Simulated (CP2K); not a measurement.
# One shape, several levels: C2H8BN (SMILES BN(C)C)

Aim: a comparison of 3 runs (AM1, GFN2-xTB, PM6) of C2H8BN. 

The results are computed with CP2K 2026.2.

2 further runs of the same task are left out: 1 that didn't finish, 1 set aside as unsound or not needed.

## Step 1: The system as given

The species is C2H8BN (12 atoms), meant as a singlet with charge 0. As SMILES, `BN(C)C`. The C3–H8 distance was set to 1.415 Å, away from the relaxed value.

Bond lengths: B1–N2 1.385 Å, N2–C3 1.445 Å, N2–C4 1.445 Å, B1–H5 1.198 Å, B1–H6 1.198 Å, C3–H7 1.096 Å, C3–H9 1.096 Å, C4–H10 1.096 Å, C4–H11 1.088 Å, C4–H12 1.096 Å. Some angles: B1–N2–C3 123.4°, B1–N2–C4 123.4°, C3–N2–C4 113.1°, N2–B1–H5 118.9°, N2–B1–H6 118.9°, N2–C3–H7 110.9°, N2–C3–H9 110.9°, N2–C4–H10 110.9°, N2–C4–H11 109.9°, N2–C4–H12 110.9°. A long bond or contact: C3–H8 1.415 Å.

## Step 2: A single-point energy at AM1 (run 1)

File gas.inp:

```
&FORCE_EVAL
 METHOD Quickstep
 &DFT
  &QS
   METHOD AM1
   EPS_DEFAULT 1.0E-10
   &SE
    &COULOMB
     CUTOFF [angstrom] 50
     RC_RANGE [angstrom] 0
    &END COULOMB
    &EXCHANGE
     CUTOFF [angstrom] 50
     RC_RANGE [angstrom] 0
    &END EXCHANGE
   &END SE
  &END QS
  &POISSON
   PERIODIC NONE
   POISSON_SOLVER ANALYTIC
  &END POISSON
  &SCF
   SCF_GUESS ATOMIC
   EPS_SCF 1.0E-07
   MAX_SCF 30
   &OT
    MINIMIZER DIIS
    PRECONDITIONER FULL_ALL
   &END OT
   &OUTER_SCF
    EPS_SCF 1.0E-07
    MAX_SCF 5
   &END OUTER_SCF
  &END SCF
  &PRINT
   &MOMENTS
    PERIODIC F
    REFERENCE COM
    MAX_MOMENT 1
   &END MOMENTS
   &MO_CUBES
    NLUMO 3
    NHOMO -1
    WRITE_CUBE F
   &END MO_CUBES
   &HIRSHFELD OFF
   &END HIRSHFELD
  &END PRINT
 &END DFT
 &SUBSYS
  &CELL
   ABC 14.8 15.6 15.8
   PERIODIC NONE
  &END CELL
  &COORD
   B      0.037249     1.388891    -0.205268
   N      0.143149     0.008291    -0.220068
   C     -0.426351    -0.845009     0.797932
   C      0.834349    -0.726309    -1.255068
   H      0.540649     2.018391    -1.091068
   H     -0.554751     1.915291     0.693032
   H     -1.149351    -1.544109     0.361832
   H     -1.083500    -0.057600     1.772800
   H      0.352649    -1.439209     1.289832
   H      0.154049    -1.421009    -1.761468
   H      1.241249    -0.034709    -1.990468
   H      1.655649    -1.316909    -0.832668
  &END COORD
  &TOPOLOGY
   &CENTER_COORDINATES
   &END CENTER_COORDINATES
  &END TOPOLOGY
 &END SUBSYS
&END FORCE_EVAL
&GLOBAL
 PROJECT_NAME gas
 RUN_TYPE ENERGY
 PRINT_LEVEL MEDIUM
&END GLOBAL
```

On the command line:

```console
$ OMP_NUM_THREADS=1 cp2k.psmp gas.inp > gas.out
```

The program printed:

```text
CP2K| version string:                                       CP2K version 2026.2
[...]
 GLOBAL| Method name                                                        CP2K
[...]
 GLOBAL| Run type                                                         ENERGY
[...]
                             - Atoms:                                         12
[...]
                             - Spherical basis functions:                     24
[...]
 Number of electrons:                                                         24
[...]
     1 OT DIIS     0.15E+00    0.1     0.35875807       -18.4674523735 -1.85E+01
[...]
     9 OT DIIS     0.15E+00    0.0     0.00000006       -23.6007428140 -7.16E-12
  *** SCF run converged in     9 steps ***
  Core-core repulsion energy [eV]:                           1581.55891369143478
  Core Hamiltonian energy [eV]:                              -972.43682100540286
  Two-electron integral energy [eV]:                        -2502.66192939499388
  Electronic energy [eV]:                                   -2223.76778570289980
  Total energy [eV]:                                         -642.20887201146502
  Atomic reference energy [eV]:                               642.60849728312758
  Heat of formation [kcal/mol]:                                 9.21557842215881
[...]
 SE_DIPOLE| Moment [Debye]         -0.09488111       1.51498243      -0.01833776
 SE_DIPOLE| Derivative [a.u.]       0.00000000       0.00000000       0.00000000
 *** WARNING in qs_scf_post_se.F:140 :: Printing of MO cube files not ***
 *** implemented for Semi-Empirical method.                           ***
 ENERGY| Total FORCE_EVAL ( QS ) energy [hartree]            -23.600742813994430
[...]
```

Wall time 3.6 s (1 thread of Intel Xeon at 2.70GHz, shared host); peak memory 0.19 GiB.

## Step 3: A single-point energy at GFN2-xTB (run 2)

File mol.inp:

```
&GLOBAL
    PROJECT_NAME mol
    RUN_TYPE ENERGY
    PRINT_LEVEL MEDIUM
&END

&FORCE_EVAL
    METHOD QS
    &DFT
        ! Quickstep
        &QS
            METHOD XTB
            EPS_DEFAULT 1.0E-10
            &XTB
                GFN_TYPE TBLITE
                &TBLITE
                    METHOD GFN2
                &END
                CHECK_ATOMIC_CHARGES F
            &END
        &END
        ! isolated system
        &POISSON
            PERIODIC NONE
            POISSON_SOLVER ANALYTIC
        &END
        &SCF
            SCF_GUESS ATOMIC
            EPS_SCF 1.0E-07
            MAX_SCF 150
            ADDED_MOS 4
            &DIAGONALIZATION
                ALGORITHM STANDARD
            &END
            &MIXING
                METHOD DIRECT_P_MIXING
                ALPHA 0.4
            &END
            &SMEAR ON
                METHOD FERMI_DIRAC
                ELECTRONIC_TEMPERATURE [K] 300
            &END
        &END
        ! extra output
        &PRINT
            &MOMENTS
                PERIODIC F
                REFERENCE COM
                MAX_MOMENT 1
            &END
            &MO ON
                ENERGIES T
                OCCUPATION_NUMBERS T
                NDIGITS 6
                &EACH
                    QS_SCF 0
                &END
                ADD_LAST NUMERIC
            &END
            &HIRSHFELD OFF
            &END
        &END
    &END
    ! structure
    &SUBSYS
        &CELL
            ABC 12.8 13.6 13.8
            PERIODIC NONE
        &END
        &COORD
            B      6.184100     7.951750     6.803566
            N      6.290000     6.571150     6.788766
            C      5.720500     5.717850     7.806766
            C      6.981200     5.836550     5.753766
            H      6.687500     8.581250     5.917766
            H      5.592100     8.478150     7.701866
            H      4.997500     5.018750     7.370666
            H      5.063351     6.505259     8.781634
            H      6.499500     5.123650     8.298666
            H      6.300900     5.141850     5.247366
            H      7.388100     6.528150     5.018366
            H      7.802500     5.245950     6.176166
        &END
    &END
&END
```

On the command line:

```console
$ OMP_NUM_THREADS=1 cp2k.psmp -i mol.inp -o mol.out
```

The program printed:

```text
CP2K| version string:                                       CP2K version 2026.2
[...]
 GLOBAL| Method name                                                        CP2K
[...]
 GLOBAL| Run type                                                         ENERGY
[...]
                             - Atoms:                                         12
[...]
                             - Spherical basis functions:                     24
[...]
 Number of electrons:                                                         24
[...]
  *** SCF run converged in    16 steps ***
[...]
  Fermi energy:                                                -0.20844037581158
[...]
 TB_DIPOLE| Moment [Debye]          0.29139435      -1.72038180      -0.27661277
 TB_DIPOLE| Derivative [a.u.]       0.00000000       0.00000000       0.00000000
[...]
 ENERGY| Total FORCE_EVAL ( QS ) energy [hartree]            -12.510462132258930
[...]
```

Wall time 1.7 s (1 thread of Intel Xeon at 2.70GHz, shared host); peak memory 0.19 GiB.

## Step 4: The energy at PM6 (run 3)

File molecule.xyz:

```xyz
12

B      0.037249     1.388891    -0.205268
N      0.143149     0.008291    -0.220068
C     -0.426351    -0.845009     0.797932
C      0.834349    -0.726309    -1.255068
H      0.540649     2.018391    -1.091068
H     -0.554751     1.915291     0.693032
H     -1.149351    -1.544109     0.361832
H     -1.083500    -0.057600     1.772800
H      0.352649    -1.439209     1.289832
H      0.154049    -1.421009    -1.761468
H      1.241249    -0.034709    -1.990468
H      1.655649    -1.316909    -0.832668
```

File gas.inp:

```
&GLOBAL
 PROJECT_NAME gas
 RUN_TYPE ENERGY
 PRINT_LEVEL MEDIUM
&END GLOBAL

&FORCE_EVAL
 METHOD QS
 &DFT
  CHARGE 0
  MULTIPLICITY 1
  &QS
   METHOD PM6
   EPS_DEFAULT 1.0E-10
   &SE
    &COULOMB
     CUTOFF [angstrom] 50
     RC_RANGE [angstrom] 0
    &END COULOMB
    &EXCHANGE
     CUTOFF [angstrom] 50
     RC_RANGE [angstrom] 0
    &END EXCHANGE
   &END SE
  &END QS
  &POISSON
   PERIODIC NONE
   POISSON_SOLVER ANALYTIC
  &END POISSON
  &SCF
   SCF_GUESS ATOMIC
   EPS_SCF 1.0E-07
   MAX_SCF 150
   &DIAGONALIZATION
    ALGORITHM STANDARD
   &END DIAGONALIZATION
   &MIXING
    METHOD DIRECT_P_MIXING
    ALPHA 0.4
   &END MIXING
  &END SCF
  &PRINT
   &MOMENTS
    PERIODIC F
    REFERENCE COM
    MAX_MOMENT 1
   &END MOMENTS
   &MO ON
    ENERGIES T
    OCCUPATION_NUMBERS T
    NDIGITS 6
    &EACH
     QS_SCF 0
    &END EACH
    ADD_LAST NUMERIC
   &END MO
   &HIRSHFELD OFF
   &END HIRSHFELD
  &END PRINT
 &END DFT
 &SUBSYS
  &CELL
   ABC [angstrom] 18.8 19.6 19.8
   PERIODIC NONE
  &END CELL
  &TOPOLOGY
   COORD_FILE_NAME molecule.xyz
   COORD_FILE_FORMAT XYZ
   &CENTER_COORDINATES
   &END CENTER_COORDINATES
  &END TOPOLOGY
 &END SUBSYS
&END FORCE_EVAL
```

On the command line:

```console
$ OMP_NUM_THREADS=1 cp2k.psmp -i gas.inp > gas.out 2>&1
```

The program printed:

```text
CP2K| version string:                                       CP2K version 2026.2
[...]
 GLOBAL| Method name                                                        CP2K
[...]
 GLOBAL| Run type                                                         ENERGY
[...]
                             - Atoms:                                         12
[...]
                             - Spherical basis functions:                     24
[...]
 Number of electrons:                                                         24
[...]
     1 P_Mix/Diag. 0.40E+00    0.0     0.61396767       -14.5942710688 -1.46E+01
[...]
    17 DIIS/Diag.  0.35E-07    0.0     0.00000007       -21.6218989597 -1.25E-12
  *** SCF run converged in    17 steps ***
  Core-core repulsion energy [eV]:                           1585.34941454349678
  Core Hamiltonian energy [eV]:                              -911.70640195063800
  Two-electron integral energy [eV]:                        -2524.00960978818784
  Electronic energy [eV]:                                   -2173.71120684473181
  Total energy [eV]:                                         -588.36179230123503
  Atomic reference energy [eV]:                               588.54743778312763
  Heat of formation [kcal/mol]:                                 4.28108685414831
[...]
 SE_DIPOLE| Moment [Debye]         -0.03947659       2.61504504      -0.23301691
 SE_DIPOLE| Derivative [a.u.]       0.00000000       0.00000000       0.00000000
 ENERGY| Total FORCE_EVAL ( QS ) energy [hartree]            -21.621898959742744
[...]
```

Run time: 1.5 s. Hardware: 1 thread of Intel Xeon at 2.70GHz, shared host; peak memory 0.19 GiB.

## Step 5: Overview of the runs

```
run     level  iteration cap  solver  energy (Eh)  dipole moment (D)  heat of formation (kcal/mol)  wall time
  1       AM1             30      OT   -23.600743               1.52                           9.2      3.6 s
  2  GFN2-xTB            150    DIAG   -12.510462               1.77                             –      1.7 s
  3       PM6            150    DIAG   -21.621899               2.63                           4.3      1.5 s
```

## Step 6: What came out

| quantity | value |
| --- | --- |
| run 3: total energy | -21.62190 Eh |
| run 3: dipole moment | 2.63 D |
| run 3: HOMO energy | -9.56 eV |
| run 3: heat of formation | 4.3 kcal/mol |

The dipole moment (its size) runs from 1.52 D (AM1) to 2.63 D (PM6). Some of these are taken from atomic charges alone. Force-field and semi-empirical energies have zeros of their own, so their totals don't compare. All runs together took 6.8 s, the longest 3.6 s.
